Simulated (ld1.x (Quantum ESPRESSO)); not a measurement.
# Cs: generating and testing a TM potential, part 2 of 2

Do these settings give a usable potential? It is generated, then checked for transferability, scattering, ghosts and hardness.

ld1.x (Quantum ESPRESSO) 7.5; PBEsol, scalar-relativistic. Earlier steps stand in the parts before.

## (3) Testing the new file in other configurations

Contents of Cs.test.in:

```
 &input
   title='Cs', zed=55., rel=1, dft='PBESOL', iswitch=2,
   config='[Xe] 5d0 6s0.5 6p0'
 /
 &test
   file_pseudo='Cs.UPF', nconf=7,
   configts(1)='5p6 5d0 6s0.5 6p0',
   configts(2)='5p6 5d0 6s1 6p0',
   configts(3)='5p6 5d0 6s0 6p0',
   configts(4)='5p6 5d0 6s0 6p1',
   configts(5)='5p5 5d0 6s1 6p0',
   configts(6)='5p6 5d1 6s0 6p0',
   configts(7)='5p6 5d0.5 6s0.5 6p0'
 /
```

The run is started by

```bash
ld1.x < Cs.test.in > Cs.test.out
```

Cs.test.out, the pseudopotential blocks, each with the warnings that came before it:

```text
     Warning: n=3, l=1 expected 1 nodes, found 0
     ---------------------- Testing the pseudopotential ----------------------

     Cs
     scalar relativistic calculation

     atomic number is 55.00   valence charge is  7.00
     dft =PBESOL   lsd =0 sic =0 latt =0  beta=0.20 tr2=1.0E-14
     mesh =1251 r(mesh) = 101.25750 xmin = -7.00 dx = 0.01250

     n l     nl             e AE (Ry)        e PS (Ry)    De AE-PS (Ry)
     2 1     5P   1( 6.00)       -1.17247       -1.17247        0.00000
     3 2     5D   1( 0.00)       -0.16106       -0.16106       -0.00000
     1 0     6S   1( 0.50)       -0.27669       -0.27669        0.00000
     3 1     6P   1( 0.00)       -0.15218       -0.15218        0.00000

     eps = 7.5E-16  iter = 14

     Etot =  -15567.506433 Ry,   -7783.753216 Ha, -211806.715214 eV
     Etotps =   -32.772043 Ry,     -16.386022 Ha,    -445.886364 eV

     Ekin =       7.932884 Ry,       3.966442 Ha,     107.932384 eV
     Encl =     -42.632627 Ry,     -21.316314 Ha,    -580.046442 eV
     Ehrt =      16.924528 Ry,       8.462264 Ha,     230.269928 eV
     Ecxc =     -15.075175 Ry,      -7.537588 Ha,    -205.108206 eV
     (Ecc =      -9.407748 Ry,      -4.703874 Ha,    -127.998926 eV)
     Epseu=       0.078348 Ry,       0.039174 Ha,       1.065972 eV

     ---------------------- End of pseudopotential test ----------------------

     ---------------------- Testing the pseudopotential ----------------------

     Cs
     scalar relativistic calculation

     atomic number is 55.00   valence charge is  7.00
     dft =PBESOL   lsd =0 sic =0 latt =0  beta=0.20 tr2=1.0E-14
     mesh =1251 r(mesh) = 101.25750 xmin = -7.00 dx = 0.01250

     n l     nl             e AE (Ry)        e PS (Ry)    De AE-PS (Ry)
     2 1     5P   1( 6.00)       -0.99555       -0.99579        0.00023
     3 2     5D   1( 0.00)       -0.02761       -0.02744       -0.00017
     1 0     6S   1( 1.00)       -0.15313       -0.15284       -0.00029
     3 1     6P   1( 0.00)       -0.05341       -0.05341        0.00000

     eps = 6.5E-16  iter = 14

     Etot =  -15567.613527 Ry,   -7783.806764 Ha, -211808.172310 eV
     Etotps =   -32.879068 Ry,     -16.439534 Ha,    -447.342511 eV
     dEtot_ae =      -0.107095 Ry
     dEtot_ps =      -0.107025 Ry,   Delta E=      -0.000070 Ry

     Ekin =       7.927945 Ry,       3.963972 Ha,     107.865182 eV
     Encl =     -43.875978 Ry,     -21.937989 Ha,    -596.963098 eV
     Ehrt =      18.107756 Ry,       9.053878 Ha,     246.368567 eV
     Ecxc =     -15.166955 Ry,      -7.583477 Ha,    -206.356930 eV
     (Ecc =      -9.407748 Ry,      -4.703874 Ha,    -127.998926 eV)
     Epseu=       0.128165 Ry,       0.064082 Ha,       1.743769 eV

     ---------------------- End of pseudopotential test ----------------------

     ---------------------- Testing the pseudopotential ----------------------

     Cs
     scalar relativistic calculation

     atomic number is 55.00   valence charge is  7.00
     dft =PBESOL   lsd =0 sic =0 latt =0  beta=0.20 tr2=1.0E-14
     mesh =1251 r(mesh) = 101.25750 xmin = -7.00 dx = 0.01250

     n l     nl             e AE (Ry)        e PS (Ry)    De AE-PS (Ry)
     2 1     5P   1( 6.00)       -1.37329       -1.37136       -0.00192
     3 2     5D   1( 0.00)       -0.31799       -0.31783       -0.00016
     1 0     6S   1( 0.00)       -0.40595       -0.40608        0.00013
     3 1     6P   1( 0.00)       -0.24541       -0.24541        0.00000

     eps = 4.1E-15  iter = 12

     Etot =  -15567.334831 Ry,   -7783.667416 Ha, -211804.380460 eV
     Etotps =   -32.600391 Ry,     -16.300196 Ha,    -443.550918 eV
     dEtot_ae =       0.171601 Ry
     dEtot_ps =       0.171652 Ry,   Delta E=      -0.000051 Ry

     Ekin =       7.942779 Ry,       3.971389 Ha,     108.067011 eV
     Encl =     -41.227049 Ry,     -20.613524 Ha,    -560.922575 eV
     Ehrt =      15.670205 Ry,       7.835103 Ha,     213.204003 eV
     Ecxc =     -14.986326 Ry,      -7.493163 Ha,    -203.899356 eV
     (Ecc =      -9.407748 Ry,      -4.703874 Ha,    -127.998926 eV)

     ---------------------- End of pseudopotential test ----------------------

     BEWARE! Errors in PS-KS equations
     Warning: n=1, l=0 expected 0 nodes, found 1
     ---------------------- Testing the pseudopotential ----------------------

     Cs
     scalar relativistic calculation

     atomic number is 55.00   valence charge is  7.00
     dft =PBESOL   lsd =0 sic =0 latt =0  beta=0.20 tr2=1.0E-14
     mesh =1251 r(mesh) = 101.25750 xmin = -7.00 dx = 0.01250

     n l     nl             e AE (Ry)        e PS (Ry)    De AE-PS (Ry)
     2 1     5P   1( 6.00)       -1.08776       -1.37136        0.28360  !
     3 2     5D   1( 0.00)       -0.07929       -0.10307        0.02379  !
     1 0     6S   1( 0.00)       -0.19454       -0.19454        0.00000
     3 1     6P   1( 1.00)       -0.09398       -0.09398        0.00000

     eps = 5.4E-15  iter = 17

     Etot =  -15567.514152 Ry,   -7783.757076 Ha, -211806.820239 eV
     Etotps =   -32.694374 Ry,     -16.347187 Ha,    -444.829619 eV
     dEtot_ae =      -0.007719 Ry
     dEtot_ps =       0.077669 Ry,   Delta E=      -0.085388 Ry

     Ekin =       7.848796 Ry,       3.924398 Ha,     106.788306 eV
     Encl =     -41.227048 Ry,     -20.613524 Ha,    -560.922570 eV
     Ehrt =      15.670205 Ry,       7.835102 Ha,     213.203999 eV
     Ecxc =     -14.986326 Ry,      -7.493163 Ha,    -203.899355 eV
     (Ecc =      -9.407748 Ry,      -4.703874 Ha,    -127.998926 eV)

     ---------------------- End of pseudopotential test ----------------------

     BEWARE! Errors in PS-KS equations
     Warning: n=3, l=2 expected 0 nodes, found 1
     ---------------------- Testing the pseudopotential ----------------------

     Cs
     scalar relativistic calculation

     atomic number is 55.00   valence charge is  7.00
     dft =PBESOL   lsd =0 sic =0 latt =0  beta=0.20 tr2=1.0E-14
     mesh =1251 r(mesh) = 101.25750 xmin = -7.00 dx = 0.01250

     n l     nl             e AE (Ry)        e PS (Ry)    De AE-PS (Ry)
     2 1     5P   1( 5.00)       -1.65236       -2.12459        0.47222  !
     3 2     5D   1( 0.00)       -0.49588       -0.49588        0.00000
     1 0     6S   1( 1.00)       -0.54078       -0.75640        0.21562  !
     3 1     6P   1( 0.00)       -0.35706       -0.35706        0.00000

     eps = 2.8E-15  iter = 28

     Etot =  -15566.298417 Ry,   -7783.149209 Ha, -211790.279324 eV
     Etotps =   -31.613865 Ry,     -15.806933 Ha,    -430.128551 eV
     dEtot_ae =       1.208016 Ry
     dEtot_ps =       1.158178 Ry,   Delta E=       0.049838 Ry

     Ekin =       6.458210 Ry,       3.229105 Ha,      87.868428 eV
     Encl =     -35.241240 Ry,     -17.620620 Ha,    -479.481495 eV
     Ehrt =      11.365039 Ry,       5.682519 Ha,     154.629227 eV
     Ecxc =     -14.195874 Ry,      -7.097937 Ha,    -193.144711 eV
     (Ecc =      -9.407748 Ry,      -4.703874 Ha,    -127.998926 eV)

     ---------------------- End of pseudopotential test ----------------------

     ---------------------- Testing the pseudopotential ----------------------

     Cs
     scalar relativistic calculation

     atomic number is 55.00   valence charge is  7.00
     dft =PBESOL   lsd =0 sic =0 latt =0  beta=0.20 tr2=1.0E-14
     mesh =1251 r(mesh) = 101.25750 xmin = -7.00 dx = 0.01250

     n l     nl             e AE (Ry)        e PS (Ry)    De AE-PS (Ry)
     2 1     5P   1( 6.00)       -1.01166       -1.00986       -0.00180
     3 2     5D   1( 1.00)       -0.04218       -0.04224        0.00006
     1 0     6S   1( 0.00)       -0.16024       -0.16063        0.00038
     3 1     6P   1( 0.00)       -0.06963       -0.06963        0.00000

     eps = 8.1E-15  iter = 23

     Etot =  -15567.491366 Ry,   -7783.745683 Ha, -211806.510221 eV
     Etotps =   -32.756735 Ry,     -16.378368 Ha,    -445.678086 eV
     dEtot_ae =       0.015067 Ry
     dEtot_ps =       0.015308 Ry,   Delta E=      -0.000241 Ry

     Ekin =       8.227928 Ry,       4.113964 Ha,     111.946666 eV
     Encl =     -43.835164 Ry,     -21.917582 Ha,    -596.407784 eV
     Ehrt =      18.014083 Ry,       9.007041 Ha,     245.094080 eV
     Ecxc =     -15.183960 Ry,      -7.591980 Ha,    -206.588301 eV
     (Ecc =      -9.407748 Ry,      -4.703874 Ha,    -127.998926 eV)
     Epseu=       0.020378 Ry,       0.010189 Ha,       0.277252 eV

     ---------------------- End of pseudopotential test ----------------------

     ---------------------- Testing the pseudopotential ----------------------

     Cs
     scalar relativistic calculation

     atomic number is 55.00   valence charge is  7.00
     dft =PBESOL   lsd =0 sic =0 latt =0  beta=0.20 tr2=1.0E-14
     mesh =1251 r(mesh) = 101.25750 xmin = -7.00 dx = 0.01250

     n l     nl             e AE (Ry)        e PS (Ry)    De AE-PS (Ry)
     2 1     5P   1( 6.00)       -0.99995       -0.99906       -0.00089
     3 2     5D   1( 0.50)       -0.03331       -0.03324       -0.00007
     1 0     6S   1( 0.50)       -0.15583       -0.15584        0.00002
     3 1     6P   1( 0.00)       -0.06038       -0.06038        0.00000

     eps = 5.1E-15  iter = 26

     Etot =  -15567.551536 Ry,   -7783.775768 Ha, -211807.328876 eV
     Etotps =   -32.817047 Ry,     -16.408524 Ha,    -446.498677 eV
     dEtot_ae =      -0.045103 Ry
     dEtot_ps =      -0.045004 Ry,   Delta E=      -0.000099 Ry

     Ekin =       8.083143 Ry,       4.041572 Ha,     109.976766 eV
     Encl =     -43.883693 Ry,     -21.941846 Ha,    -597.068054 eV
     Ehrt =      18.085811 Ry,       9.042906 Ha,     246.070000 eV
     Ecxc =     -15.176593 Ry,      -7.588296 Ha,    -206.488066 eV
     (Ecc =      -9.407748 Ry,      -4.703874 Ha,    -127.998926 eV)
     Epseu=       0.074283 Ry,       0.037142 Ha,       1.010677 eV

     ---------------------- End of pseudopotential test ----------------------
```

2 tests gave no usable energy difference (5p6 5d0 6s0 6p1; 5p5 5d0 6s1 6p0).

Excitation and ionisation energies from 5p6 5d0 6s0.5 6p0, with the error of the potential.

```csv
valence configuration,charge,ΔE all-electron (eV),error AE − PS (meV)
5p6 5d0 6s1 6p0,0,-1.457,-1.0
5p6 5d0 6s0 6p0,+1,2.335,-0.7
5p6 5d1 6s0 6p0,0,0.205,-3.3
5p6 5d0.5 6s0.5 6p0,0,-0.614,-1.3
```

## (4) Scattering by logarithmic derivatives

Taken from the files of the generation run. The phase is arctan(r·u′/u) with u = r·R, unwrapped, with energies in Ry. A pole is an energy at which the radial function vanishes at the test radius. The pseudo phase is shifted by a multiple of π to meet the all-electron one at the reference energy. Levels narrower than the energy grid can be missing from the poles. The last column is the largest difference on the grid between −1 and +1 Ry.

| channel | radius (bohr) | reference (Ry) | poles AE | poles PS | window around the reference with phases within 0.05 rad (Ry) | largest difference near zero (rad) |
| --- | --- | --- | --- | --- | --- | --- |
| s | 4.42 | -0.28 | -2.15, 0.62, 3.96 | -0.71, 0.61, 2.80 | -0.6 to 1.2 | 3.108 |
| p | 4.42 | -1.17 | -1.14, 1.24, 4.74 | -1.14, 1.16, 4.19 | below 0.0 | 0.093 |
| d | 4.42 | -0.16 | 0.16, 2.45 | 0.16, 2.41 | below 1.1 | 0.007 |

Phases (rad) along the scan:

| E (Ry) | s AE | s PS | d AE | d PS |
| --- | --- | --- | --- | --- |
| -3.00 | 1.426 | 1.427 | 1.436 | 1.436 |
| -2.52 | 1.407 | 1.410 | 1.423 | 1.423 |
| -2.04 | -1.733 | 1.387 | 1.405 | 1.405 |
| -1.56 | -1.785 | 1.348 | 1.377 | 1.377 |
| -1.08 | -1.860 | 1.268 | 1.328 | 1.328 |
| -0.60 | -2.097 | -2.065 | 1.194 | 1.194 |
| -0.12 | -3.977 | -3.972 | -0.905 | -0.905 |
| 0.36 | -4.624 | -4.623 | -1.698 | -1.698 |
| 0.84 | -4.765 | -4.775 | -2.061 | -2.068 |
| 1.32 | -4.880 | -4.951 | -4.118 | -4.142 |
| 1.80 | -5.168 | -6.878 | -4.574 | -4.580 |
| 2.28 | -7.151 | -7.732 | -4.686 | -4.692 |
| 2.76 | -7.668 | -7.848 | -4.755 | -4.763 |
| 3.24 | -7.778 | -7.924 | -4.832 | -4.851 |
| 3.72 | -7.833 | -8.045 | -5.008 | -5.112 |
| 4.20 | -7.873 | -8.903 | -6.752 | -7.299 |
| 4.68 | -7.913 | -10.741 | -7.645 | -7.702 |

## (5) Plane-wave convergence, by spherical Bessel functions

This step uses the generator's waves and projectors in a separate script. Basis: spherical Bessel functions vanishing at 20 bohr, q² up to the cutoff; potential fixed at the reference.

All-electron valence levels (Ry): 6s -0.2767, 5d -0.1611, 5p -1.1725, 6p -0.1522. The lowest levels of each channel (Ry) by cutoff; the last column sums, over occupied levels, occupation times the distance from the level at 400 Ry. A positive value at high cutoff is not a bound level.

```csv
cutoff (Ry),s #1,s #2,d #1,p #1,p #2,f #1,Σ f·Δε (mRy)
8,-0.6936,-0.2766,-0.1605,-1.1656,-0.1528,0.0069,41.0
10,-0.6971,-0.2767,-0.1610,-1.1659,-0.1529,0.0069,39.4
12,-0.7015,-0.2767,-0.1610,-1.1678,-0.1529,0.0069,28.0
15,-0.7038,-0.2767,-0.1610,-1.1711,-0.1531,0.0069,8.2
18,-0.7046,-0.2767,-0.1610,-1.1721,-0.1532,0.0069,2.5
21,-0.7046,-0.2767,-0.1610,-1.1723,-0.1532,0.0069,1.3
25,-0.7047,-0.2767,-0.1610,-1.1723,-0.1532,0.0069,1.1
30,-0.7048,-0.2767,-0.1610,-1.1724,-0.1532,0.0069,0.5
35,-0.7049,-0.2767,-0.1610,-1.1725,-0.1532,0.0069,0.1
40,-0.7049,-0.2767,-0.1610,-1.1725,-0.1532,0.0069,0.1
400,-0.7049,-0.2767,-0.1610,-1.1725,-0.1532,0.0069,0.0
```

The sum stays within 10 mRy from 15 Ry and within 1 mRy from 30 Ry. The sum leaves out empty levels, which can need more. Ghost test: ghost state, bound below the all-electron valence or empty levels of the same l: s at -9.6 eV.

## (6) What came out

What follows sums up all 2 parts.

| quantity | value |
| --- | --- |
| cutoffs for 10 and 1 mRy, occupied levels | 15 Ry and 30 Ry |
| bound ghosts | s at -9.59 eV |
| largest test error (AE − PS) | -3.3 meV, for 5p6 5d1 6s0 6p0 (2 tests unsolved) |
| largest phase difference near zero energy, channels read | 3.108 rad |

**Reading.** A bound ghost (s) makes it unfit for use: electrons can fall into a state that the atom doesn't have. The worst unpolarised test, 5p6 5d1 6s0 6p0, is off by 3.3 meV on 0.2 eV; by total energies transferability rates as very good where solved. Atomic tests can pass in spite of a ghost, since they solve only for the levels asked. Of the tests 2 gave no usable energy difference, which is a warning in itself. It counts as soft on the atom at that tolerance, with 15 Ry needed at the looser tolerance. The slowest occupied level is 5p: taken alone it needs 18 Ry to come within 1 mRy, against 6 Ry or less for 6s. Near zero energy the largest phase difference among the channels read is 3.11 rad, in the s channel. A step near π is an extra or missing state, not a misfit of shape. The pseudo curves have a pole with no partner nearby in the atom's: s at -0.71 Ry. These are tests on the free atom; a crystal test is still owed.

Time and hardware: the run behind this took 1.7 s of wall time on one thread of Arm Neoverse V1. The machine was shared with other jobs.
